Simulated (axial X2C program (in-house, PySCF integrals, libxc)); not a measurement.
**SgSi: from the state search to constants**

What are the state, bond length, wavenumber and bond energy of SgSi, and what does spin–orbit coupling change?

The runs use an in-house X2C program for linear molecules on PySCF integrals; all-electron X2C, Sg dyall-v2z, Si dyall-v2z.

All values are calculated.

**1. The job**

Contents of task.json:

```json
{"zs": [106, 14], "q": 0, "bas": ["dyall-v2z", "dyall-v2z"], "levels": ["PBE0", "HF", "PBE", "r2SCAN0"], "cc": false, "r0": 2.59, "npts": 10, "nst": 2, "ntry": 6}
```

Keys: zs atomic numbers; q charge; bas basis sets; levels methods (HF also brings MP2); cc coupled cluster on or off; r0 starting distance in Å; npts points asked for on the curve; nst determinants followed; ntry starts of the search.

Launch:

```console
$ python so2c.py task.json out
```

Spin-free means the one-electron spin-free X2C Hamiltonian; two-component (2c) means X2C with spin–orbit coupling and atomic mean-field two-electron Coulomb and Gaunt terms. Basis: Sg dyall-v2z contracted to [12s14p10d8f], Si dyall-v2z contracted to [7s7p1d]; Gaussian nuclei, density fitting. Masses: Sg 269.000 u, Si 27.977 u.

Notation: σ, π±, δ± give the projection m of an orbital's angular momentum (0, ±1, ±2), α and β its spin, Λ and M_S the sums; ω is the projection of a spinor's total angular momentum and Ω the sum. Logs are in hartree.

The results follow Hamiltonian by Hamiltonian and level by level.

**2. Search for the lowest determinant**

PBE0 moves the distance from 2.590 Å to 2.293 Å and compares determinants there.

Spin-free determinants:

```tsv
ΔE (eV)	state	open shells
0.00	M_S = 1, Λ = 2	beyond closed shells: σα, δ+α
0.07	M_S = 2, Λ = 1	beyond closed shells: σα, π+α, π+β, π-α, δ+α, δ-α
0.32	M_S = 0, Λ = 0	closed shell
0.48	M_S = 0, Λ = 2	beyond closed shells: σα, δ+β
0.48	M_S = 1, Λ = 3	beyond closed shells: π+α, π+β, π-α, δ+α
0.48	M_S = 1, Λ = 1	beyond closed shells: π+α, π-α, π-β, δ+α
0.55	M_S = 1, Λ = 1	beyond closed shells: σα, π+α, π+β, π-β, δ+α, δ-α
```

Two-component determinants:

```tsv
ΔE (eV)	state	open shells
0.00	Ω = 1	unpaired: ω = -1/2, ω = 3/2
0.36	Ω = 2	unpaired: ω = 1/2, ω = 3/2
0.37	Ω = 0	closed shell
0.52	Ω = 3	unpaired: ω = 1/2, ω = 5/2
0.71	Ω = 3	unpaired: 2 × ω = 3/2
0.72	Ω = 1	unpaired: ω = -3/2, ω = 5/2
1.10	Ω = 2	unpaired: ω = -1/2, ω = 5/2
```

**3. PBE0, spin-free**

State followed: M_S = 1, Λ = 2 (beyond closed shells: σα, δ+α). The scan is laid around 2.298 Å, a first estimate of the minimum, and this SCF restarts from the orbitals of the search.

The SCF at the reference distance of 2.298 Å:

```text
spin-free X2C-1e  PBE0
basis functions 193  fitting functions 1096  grid points 5082
iter        total energy     max residual
   1     -40823.302304891     1.72e+00
   2     -40823.306225616     5.35e-04
   3     -40823.306225571     2.83e-04
   4     -40823.306226232     3.09e-04
   5     -40823.306227767     1.70e-04
   6     -40823.306228403     4.71e-05
   7     -40823.306228538     2.44e-05
   8     -40823.306228771     1.82e-05
   9     -40823.306228864     7.16e-06
  10     -40823.306228875     3.75e-06
  11     -40823.306228877     1.07e-06
converged
one-electron -55788.15271966  Coulomb 15284.56887990  exact exchange -162.22342289  xc functional -499.23046362  nuclear repulsion 341.73149739
```

Along the bond, energies from the lowest point:

| R (Å) | E (eV) | μ (D) | HOMO (eV) | LUMO (eV) | iterations |
| --- | --- | --- | --- | --- | --- |
| 2.091 | 0.4162 | -2.37 | -5.85 | -3.22 | 13 |
| 2.160 | 0.1297 | -2.43 | -5.87 | -3.23 | 13 |
| 2.229 | 0.0042 | -2.46 | -5.75 | -3.25 | 13 |
| 2.298 | 0.0000 | -2.47 | -5.62 | -3.29 | 11 |
| 2.378 | 0.1017 | -2.48 | -5.50 | -3.34 | 14 |
| 2.459 | 0.2748 | -2.49 | -5.42 | -3.41 | 13 |
| 2.562 | 0.5504 | -2.50 | -5.35 | -3.50 | 13 |

Dipoles are positive if Si is the positive end.

Outer orbitals at the reference distance:

```csv
symmetry,occupied,ε (eV),atomic character
φ-α,yes,-33.08,100% Sg f
φ+β,yes,-32.88,100% Sg f
φ-β,yes,-32.88,100% Sg f
δ+α,yes,-32.88,100% Sg f
δ-α,yes,-32.82,100% Sg f
σα,yes,-32.82,100% Sg f
π+α,yes,-32.80,100% Sg f
π-α,yes,-32.79,100% Sg f
δ+β,yes,-32.66,100% Sg f
δ-β,yes,-32.66,100% Sg f
π+β,yes,-32.55,100% Sg f
π-β,yes,-32.55,100% Sg f
σβ,yes,-32.52,100% Sg f
σα,yes,-12.23,"55% Si s, 22% Sg s, 12% Sg d"
σβ,yes,-12.09,"60% Si s, 19% Sg s, 10% Sg d"
σα,yes,-7.72,"52% Sg s, 21% Si p, 10% Sg d"
σβ,yes,-6.65,"46% Sg s, 34% Si p, 9% Sg p"
σα,yes,-6.23,"57% Sg d, 28% Si p, 9% Si s"
π+α,yes,-6.13,"75% Sg d, 22% Si p, 2% Si d"
π-α,yes,-6.04,"73% Sg d, 22% Si p, 2% Si d"
δ+α,yes,-5.94,100% Sg d
π+β,yes,-5.62,"52% Sg d, 41% Si p, 4% Sg p"
π-β,yes,-5.62,"52% Sg d, 41% Si p, 4% Sg p"
δ-α,no,-3.29,100% Sg d
σβ,no,-2.99,"54% Sg d, 22% Si p, 18% Sg s"
π+α,no,-1.99,"51% Sg p, 31% Si p, 16% Sg d"
π-α,no,-1.92,"50% Sg p, 32% Si p, 17% Sg d"
```

PBE0 fields in the half plane through the axis: z from -2.4 to 4.5 Å across, distance from the axis 0.15 to 2.25 Å upwards; Sg lies at z = 0 and Si at z = 2.298 Å; the ELF is damped to zero where the density is low.

log10 density (e/bohr³). Ten even steps from '0' (-4.10 ) to '9' (2.14 ):
```
001111222222222221111000
011122222222222222221100
011223333333333333222110
112233334433333333332211
122334444444444444333221
122334556554444444433221
122345677765444555443321
123345689865445786443322
```

ELF. Ten even steps from ' ' (0.00 ) to '@' (0.98 ):
```
      ..................::::::::::::::..        
    ..::------::::::::------==========--::..    
  ..::--======--::--====++++************++--..  
  ..--======----::::==++**######%%%%%%%%##**--..
  ..----==------::::--++##########%%@@@@@@%%++::
....::------========--==**##++::..==@@@@@@@@##==
  ..::::::--++==++====--++++  ::==  ++@@@@@@%%++
  ..::::::==++******==--==--..%%##++..@@@@@@%%**
```

Re = 2.265 Å, ωe = 479 cm⁻¹, ωexe = 2.57 cm⁻¹, Be = 0.1296 cm⁻¹, De = 3.05 eV, μ = -2.47 D.

**4. HF, spin-free**

The SCF at the reference distance of 2.298 Å:

```text
spin-free X2C-1e  HF
basis functions 193  fitting functions 1096  grid points 5082
iter        total energy     max residual
   1     -40810.746033926     2.17e+00
   2     -40810.799241433     1.37e-02
   3     -40810.804125152     7.21e-03
   4     -40810.807551101     7.50e-03
   5     -40810.810396705     5.50e-03
   6     -40810.812773364     4.76e-03
   7     -40810.820491418     2.74e-03
   8     -40810.821582466     1.86e-03
   9     -40810.822169905     9.39e-04
  10     -40810.822210327     5.80e-04
  11     -40810.822239248     3.69e-04
  12     -40810.822243930     1.38e-04
  13     -40810.822247422     8.59e-05
  14     -40810.822247964     4.09e-05
  15     -40810.822248177     4.53e-05
  16     -40810.822248405     2.84e-05
  17     -40810.822248609     2.47e-05
  18     -40810.822248788     1.63e-05
  19     -40810.822248936     8.60e-06
  20     -40810.822248974     4.45e-06
  21     -40810.822248976     1.59e-06
  22     -40810.822248976     7.60e-07
converged
one-electron -55786.87535998  Coulomb 15283.46067174  exact exchange -649.13905813  xc functional 0.00000000  nuclear repulsion 341.73149739
```

No constants are quoted: too few points lie around the minimum for a second fit to confirm the first.

**5. PBE, spin-free**

The SCF at the reference distance of 2.298 Å:

```text
spin-free X2C-1e  PBE
basis functions 193  fitting functions 1096  grid points 5082
iter        total energy     max residual
   1     -40825.027662878     7.25e-01
   2     -40825.034010343     1.02e-02
   3     -40825.032209917     1.00e-02
   4     -40825.031947910     1.15e-02
   5     -40825.034556030     3.32e-03
   6     -40825.034765555     7.28e-04
   7     -40825.034785623     3.21e-04
   8     -40825.034795378     1.48e-04
   9     -40825.034797212     1.78e-05
  10     -40825.034797255     5.69e-06
  11     -40825.034797260     2.68e-06
  12     -40825.034797260     5.86e-07
converged
one-electron -55786.73457638  Coulomb 15283.10965269  exact exchange 0.00000000  xc functional -663.14137096  nuclear repulsion 341.73149739
```

Re = 2.286 Å, ωe = 471 cm⁻¹, ωexe = 1.49 cm⁻¹, Be = 0.1273 cm⁻¹, De = 3.57 eV, μ = -2.15 D.

**6. r2SCAN0, spin-free**

The SCF at the reference distance of 2.298 Å:

```text
spin-free X2C-1e  r2SCAN0
basis functions 193  fitting functions 1096  grid points 5082
iter        total energy     max residual
   1     -40821.765317640     6.84e-01
   2     -40821.771319867     3.42e-03
   3     -40821.768365849     1.23e-02
   4     -40821.771688783     9.12e-04
   5     -40821.771720434     8.71e-04
   6     -40821.771758895     3.88e-04
   7     -40821.771791508     2.53e-04
   8     -40821.771826976     1.78e-04
   9     -40821.771846320     1.50e-04
  10     -40821.771856183     7.24e-05
  11     -40821.771857695     3.48e-05
  12     -40821.771857814     1.51e-05
  13     -40821.771857852     6.04e-06
  14     -40821.771857858     1.20e-06
  15     -40821.771857859     4.90e-07
converged
one-electron -55788.26769772  Coulomb 15284.71917510  exact exchange -162.23875665  xc functional -497.71607598  nuclear repulsion 341.73149739
```

Re = 2.261 Å, ωe = 457 cm⁻¹, Be = 0.1301 cm⁻¹, De = 2.66 eV, μ = -2.54 D.

**7. MP2, spin-free**

Correlated methods: 32 electrons correlated (frozen shells, counted by type: Sg 5 s, 4 p, 3 d, 1 f; Si 2 s, 1 p), 158 virtual spinors in MP2.

MP2: No constants are quoted: the reference is strongly spin-contaminated.

**8. A higher determinant, spin-free**

State: M_S = 2, Λ = 1 (beyond closed shells: σα, π+α, π+β, π-α, δ+α, δ-α).

Output at the reference distance:

```text
spin-free X2C-1e  PBE0
basis functions 193  fitting functions 1096  grid points 5082
iter        total energy     max residual
   1     -40823.299911637     1.64e+00
   2     -40823.303823997     5.13e-04
   3     -40823.303823642     2.76e-04
   4     -40823.303825062     2.29e-04
   5     -40823.303825908     1.24e-04
   6     -40823.303826170     3.06e-05
   7     -40823.303826204     1.51e-05
   8     -40823.303826223     5.42e-06
   9     -40823.303826230     3.53e-06
  10     -40823.303826231     7.66e-07
converged
one-electron -55790.64536676  Coulomb 15287.14353109  exact exchange -162.24980154  xc functional -499.28368642  nuclear repulsion 341.73149739
```

| R (Å) | E above the lowest PBE0 point (eV) |
| --- | --- |
| 2.091 | 0.908 |
| 2.160 | 0.464 |
| 2.229 | 0.196 |
| 2.298 | 0.065 |
| 2.378 | 0.041 |
| 2.459 | 0.117 |
| 2.562 | 0.307 |

Re = 2.354 Å, ωe = 427 cm⁻¹, ωexe = 1.68 cm⁻¹, Be = 0.1201 cm⁻¹, μ = -2.32 D. Te = 0.05 eV.

**9. The spin-free curves together**

Energy (eV) from each level's lowest point:

| R (Å) | PBE0 | HF | MP2 | PBE | r2SCAN0 |
| --- | --- | --- | --- | --- | --- |
| 2.091 | 0.416 | 1.042 | 0.174 | 0.517 | 0.380 |
| 2.160 | 0.130 | 0.628 | 0.028 | 0.195 | 0.111 |
| 2.229 | 0.004 | 0.345 | 0.000 | 0.035 | 0.000 |
| 2.298 | 0.000 | 0.162 | 0.051 | 0.000 | 0.002 |
| 2.378 | 0.102 | 0.044 | 0.176 | 0.076 | 0.095 |
| 2.459 | 0.275 | 0.000 | 0.342 | 0.241 | 0.249 |
| 2.562 | 0.550 | 0.018 | 0.581 | 0.534 | 0.496 |

**10. PBE0, 2c**

State followed: Ω = 1 (unpaired: ω = -1/2, ω = 3/2). The scan is laid around 2.298 Å, a first estimate of the minimum, and this SCF restarts from the orbitals of the search.

The SCF at the reference distance of 2.298 Å:

```text
two-component X2C + atomic mean field  PBE0
basis functions 193  fitting functions 1096  grid points 5082
iter        total energy     max residual
   1     -40956.719582313     1.75e+00
   2     -40956.723509927     5.26e-04
   3     -40956.723511597     1.59e-04
   4     -40956.723512272     8.05e-05
   5     -40956.723512453     6.75e-05
   6     -40956.723512520     5.27e-05
   7     -40956.723512621     2.63e-05
   8     -40956.723512727     1.08e-05
   9     -40956.723512757     5.84e-06
  10     -40956.723512762     3.60e-06
  11     -40956.723512764     1.24e-06
converged
one-electron -55886.83343242  Coulomb 15303.27869906  exact exchange -162.68233243  xc functional -501.21054735  nuclear repulsion 341.73149739  atomic mean-field constant -51.00739703
```

Along the bond, energies from the lowest point:

| R (Å) | E (eV) | μ (D) | HOMO (eV) | LUMO (eV) | iterations |
| --- | --- | --- | --- | --- | --- |
| 2.091 | 0.4777 | -2.37 | -5.71 | -2.98 | 13 |
| 2.160 | 0.1767 | -2.44 | -5.60 | -2.98 | 14 |
| 2.229 | 0.0309 | -2.50 | -5.51 | -2.98 | 14 |
| 2.298 | 0.0000 | -2.53 | -5.44 | -2.99 | 11 |
| 2.378 | 0.0652 | -2.55 | -5.37 | -3.01 | 14 |
| 2.459 | 0.2016 | -2.56 | -5.33 | -3.04 | 14 |
| 2.562 | 0.4366 | -2.56 | -5.28 | -3.09 | 15 |

Dipoles are positive if Si is the positive end.

Outer spinors at the reference distance:

| ω | occupied | ε (eV) | atomic character | λ mixture |
| --- | --- | --- | --- | --- |
| -7/2 | yes | -31.06 | 100% Sg f | 100% φ |
| 7/2 | yes | -30.86 | 100% Sg f | 100% φ |
| -5/2 | yes | -30.85 | 100% Sg f | 85% δ, 15% φ |
| -3/2 | yes | -30.78 | 100% Sg f | 70% π, 30% δ |
| 5/2 | yes | -30.76 | 100% Sg f | 88% δ, 12% φ |
| -1/2 | yes | -30.73 | 100% Sg f | 54% σ, 46% π |
| 3/2 | yes | -30.67 | 100% Sg f | 74% π, 26% δ |
| 1/2 | yes | -30.67 | 100% Sg f | 60% σ, 40% π |
| 1/2 | yes | -12.31 | 60% Si s, 18% Sg s, 11% Sg d | 100% σ |
| -1/2 | yes | -12.14 | 54% Si s, 22% Sg s, 13% Sg d | 100% σ |
| -1/2 | yes | -7.62 | 52% Sg s, 21% Si p, 10% Sg d | 99% σ, 1% π |
| 1/2 | yes | -6.73 | 46% Sg s, 34% Si p, 9% Sg p | 100% σ |
| 3/2 | yes | -6.48 | 95% Sg d, 4% Si p | 84% δ, 16% π |
| 1/2 | yes | -6.48 | 76% Sg d, 17% Si p, 2% Si d | 87% π, 13% σ |
| -1/2 | yes | -6.42 | 56% Sg d, 30% Si p, 8% Si s | 68% σ, 32% π |
| -3/2 | yes | -5.95 | 77% Sg d, 19% Si p | 90% π, 10% δ |
| -1/2 | yes | -5.61 | 49% Sg d, 40% Si p, 5% Sg p | 68% π, 32% σ |
| 3/2 | yes | -5.44 | 49% Sg d, 44% Si p, 4% Sg p | 86% π, 14% δ |
| 1/2 | no | -2.99 | 46% Sg d, 26% Si p, 17% Sg s | 84% σ, 16% π |
| 1/2 | no | -2.65 | 56% Sg p, 25% Si p, 18% Sg d | 80% π, 20% σ |
| -5/2 | no | -2.64 | 100% Sg d | 100% δ |
| -3/2 | no | -2.38 | 77% Sg d, 17% Si p, 5% Sg p | 76% δ, 24% π |

PBE0 fields in the half plane through the axis: z from -2.4 to 4.5 Å across, distance from the axis 0.15 to 2.25 Å upwards; Sg lies at z = 0 and Si at z = 2.298 Å; the ELF is damped to zero where the density is low.

log10 density (e/bohr³). Ten even steps from ' ' (-4.09 ) to '@' (2.14 ):
```
      ......::::::::::::::::::::..........      
  ......::::::::::::::::::::::::::::::::....    
  ....::::::------------------------::::::....  
....::::------======--------------------::::....
....::----==========================------::::..
..::::----==++++**++++================----::::..
..::::--==++**######**++======++++++====----::..
..::----==++**%%@@%%**++====++##%%**====----::::
```

ELF. Ten even steps from '0' (0.00 ) to '9' (0.97 ):
```
000011111111222222210000
001233322223334444432100
012344333334555667765310
012344332335667788887631
023333333334677788999852
122333444434675215999974
122223545443550240599985
122224566643431875199985
```

Re = 2.286 Å, ωe = 442 cm⁻¹, ωexe = 2.21 cm⁻¹, Be = 0.1273 cm⁻¹, De = 3.11 eV, μ = -2.52 D.

**11. HF, 2c**

Output at 2.298 Å:

```text
two-component X2C + atomic mean field  HF
basis functions 193  fitting functions 1096  grid points 5082
iter        total energy     max residual
   1     -40943.559962699     2.24e+00
   2     -40943.615853106     1.91e-02
   3     -40943.621211223     7.06e-03
   4     -40943.624491004     6.68e-03
   5     -40943.626889594     4.64e-03
   6     -40943.629103964     3.79e-03
   7     -40943.632718788     1.98e-03
   8     -40943.633214542     1.98e-03
   9     -40943.633820435     1.44e-03
  10     -40943.634249965     1.09e-03
  11     -40943.634544264     9.75e-04
  12     -40943.634791975     9.09e-04
  13     -40943.634745885     9.17e-04
  14     -40943.634639708     9.26e-04
  15     -40943.633833509     9.12e-04
  16     -40943.633607004     5.51e-04
  17     -40943.633544633     4.74e-04
  18     -40943.633514959     3.40e-04
  19     -40943.633535798     2.45e-04
  20     -40943.633534817     2.23e-04
  21     -40943.633544626     1.30e-04
  22     -40943.633548187     7.26e-05
  23     -40943.633549717     5.48e-05
  24     -40943.633550039     4.24e-05
  25     -40943.633550381     2.27e-05
  26     -40943.633550508     1.77e-05
  27     -40943.633550552     1.06e-05
  28     -40943.633550577     7.20e-06
  29     -40943.633550579     3.26e-06
  30     -40943.633550582     1.91e-06
  31     -40943.633550583     1.67e-06
converged
one-electron -55885.42383716  Coulomb 15302.01358072  exact exchange -650.94739452  xc functional 0.00000000  nuclear repulsion 341.73149739  atomic mean-field constant -51.00739703
```

On the way the iterations pass 0.034 eV below the final energy, so this may not be the lowest solution of its occupation.

No constants are quoted: too few points lie around the minimum for a second fit to confirm the first.

**12. PBE, 2c**

The SCF at the reference distance of 2.298 Å:

```text
two-component X2C + atomic mean field  PBE
basis functions 193  fitting functions 1096  grid points 5082
iter        total energy     max residual
   1     -40958.651636905     7.50e-01
   2     -40958.658355833     1.22e-02
   3     -40958.657388647     9.42e-03
   4     -40958.659132151     8.48e-04
   5     -40958.658962204     3.16e-03
   6     -40958.659143105     1.34e-03
   7     -40958.659183454     3.69e-04
   8     -40958.659191986     1.55e-04
   9     -40958.659193546     1.77e-05
  10     -40958.659193581     7.87e-06
  11     -40958.659193586     3.18e-06
  12     -40958.659193586     4.80e-07
converged
one-electron -55885.46590272  Coulomb 15301.87473533  exact exchange 0.00000000  xc functional -665.79212657  nuclear repulsion 341.73149739  atomic mean-field constant -51.00739703
```

Re = 2.302 Å, ωe = 445 cm⁻¹, ωexe = 1.66 cm⁻¹, Be = 0.1256 cm⁻¹, De = 3.57 eV, μ = -2.18 D.

**13. r2SCAN0, 2c**

Output at 2.298 Å:

```text
two-component X2C + atomic mean field  r2SCAN0
basis functions 193  fitting functions 1096  grid points 5082
iter        total energy     max residual
   1     -40954.641721732     6.85e-01
   2     -40954.649530631     8.61e-03
   3     -40954.648211275     8.86e-03
   4     -40954.649712362     3.58e-03
   5     -40954.650048761     1.05e-03
   6     -40954.650125796     5.48e-04
   7     -40954.650197535     2.81e-04
   8     -40954.650219596     1.39e-04
   9     -40954.650223513     1.15e-04
  10     -40954.650228065     5.25e-05
  11     -40954.650229510     2.56e-05
  12     -40954.650229715     1.81e-05
  13     -40954.650229772     1.25e-05
  14     -40954.650229787     2.95e-06
  15     -40954.650229788     1.18e-06
converged
one-electron -55886.65197091  Coulomb 15303.12451225  exact exchange -162.69535874  xc functional -499.15151276  nuclear repulsion 341.73149739  atomic mean-field constant -51.00739703
```

Re = 2.277 Å, ωe = 431 cm⁻¹, ωexe = 2.2 cm⁻¹, Be = 0.1282 cm⁻¹, De = 3.17 eV, μ = -2.58 D.

**14. MP2, 2c**

Correlated methods: 32 electrons correlated (frozen shells, counted by type: Sg 5 s, 4 p, 3 d, 1 f; Si 2 s, 1 p), 158 virtual spinors in MP2.

MP2: No constants are quoted: the reference is strongly spin-contaminated.

**15. A higher determinant, 2c**

State: Ω = 2 (unpaired: ω = 1/2, ω = 3/2).

Output at the reference distance:

```text
two-component X2C + atomic mean field  PBE0
basis functions 193  fitting functions 1096  grid points 5082
iter        total energy     max residual
   1     -40956.706503904     1.74e+00
   2     -40956.710429140     5.41e-04
   3     -40956.710428519     2.97e-04
   4     -40956.710429647     2.90e-04
   5     -40956.710431293     1.67e-04
   6     -40956.710431700     2.93e-05
   7     -40956.710431764     2.54e-05
   8     -40956.710431842     8.64e-06
   9     -40956.710431865     4.16e-06
  10     -40956.710431870     3.09e-06
  11     -40956.710431872     1.36e-06
  12     -40956.710431872     5.13e-07
converged
one-electron -55886.68027685  Coulomb 15303.10902797  exact exchange -162.67295326  xc functional -501.19033010  nuclear repulsion 341.73149739  atomic mean-field constant -51.00739703
```

| R (Å) | E above the lowest PBE0 point (eV) |
| --- | --- |
| 2.091 | 0.873 |
| 2.160 | 0.559 |
| 2.229 | 0.400 |
| 2.298 | 0.356 |
| 2.378 | 0.408 |
| 2.459 | 0.534 |
| 2.562 | 0.753 |

Re = 2.296 Å, ωe = 435 cm⁻¹, ωexe = 2.3 cm⁻¹, Be = 0.1262 cm⁻¹, μ = -2.13 D. Te = 0.36 eV.

**16. The 2c curves together**

Energy (eV) from each level's lowest point:

| R (Å) | PBE0 | HF | MP2 | PBE | r2SCAN0 |
| --- | --- | --- | --- | --- | --- |
| 2.091 | 0.478 | 1.047 | 0.225 | 0.564 | 0.423 |
| 2.160 | 0.177 | 0.631 | 0.047 | 0.230 | 0.145 |
| 2.229 | 0.031 | 0.348 | 0.000 | 0.054 | 0.019 |
| 2.298 | 0.000 | 0.164 | 0.038 | 0.000 | 0.000 |
| 2.378 | 0.065 | 0.045 | 0.149 | 0.048 | 0.070 |
| 2.459 | 0.202 | 0.000 | 0.299 | 0.180 | 0.203 |
| 2.562 | 0.437 | 0.019 | 0.518 | 0.425 | 0.431 |

The whole job took 6.2 min on 1 thread, shared host.

**17. What came out**

Lowest determinant found, spin-free: M_S = 1, Λ = 2 (beyond closed shells: σα, δ+α).

Lowest determinant found, 2c: Ω = 1 (unpaired: ω = -1/2, ω = 3/2).

```json
{"Hamiltonian": "spin-free", "level": "PBE0", "Re (Å)": "2.265", "ωe (cm⁻¹)": "479", "De (eV)": "3.05", "μ (D)": "-2.47"}
{"Hamiltonian": "spin-free", "level": "PBE", "Re (Å)": "2.286", "ωe (cm⁻¹)": "471", "De (eV)": "3.57", "μ (D)": "-2.15"}
{"Hamiltonian": "spin-free", "level": "r2SCAN0", "Re (Å)": "2.261", "ωe (cm⁻¹)": "457", "De (eV)": "2.66", "μ (D)": "-2.54"}
{"Hamiltonian": "2c", "level": "PBE0", "Re (Å)": "2.286", "ωe (cm⁻¹)": "442", "De (eV)": "3.11", "μ (D)": "-2.52"}
{"Hamiltonian": "2c", "level": "PBE", "Re (Å)": "2.302", "ωe (cm⁻¹)": "445", "De (eV)": "3.57", "μ (D)": "-2.18"}
{"Hamiltonian": "2c", "level": "r2SCAN0", "Re (Å)": "2.277", "ωe (cm⁻¹)": "431", "De (eV)": "3.17", "μ (D)": "-2.58"}
```

Dipoles are positive if Si is the positive end. 

Time per point (s) on 1 thread, shared host (2c runs); the times are rough: PBE0 2.8, PBE 0.88, r2SCAN0 5.

**Reading.** At PBE0, going from spin-free to two-component changes Re by +20 mÅ, ωe by -7.7 % and De by +0.06 eV, so spin–orbit coupling matters for this bond. It costs about 1.7 times the time.

De refers to Sg + Si. Each curve is one determinant whose occupation by symmetry is held fixed; it was picked as the lowest of a PBE0 search that is not exhaustive. De is counted from the lowest determinant-based energies of the atoms at the same level, without counterpoise correction. Density functionals use the spin component along the axis (collinear). The meta-GGAs lack a current-density term, which matters for open shells with orbital currents, atoms included. With several unpaired electrons one determinant need not be a pure state. At some level an empty orbital lies below a filled one. The spin-free determinant is spin-contaminated at some levels.
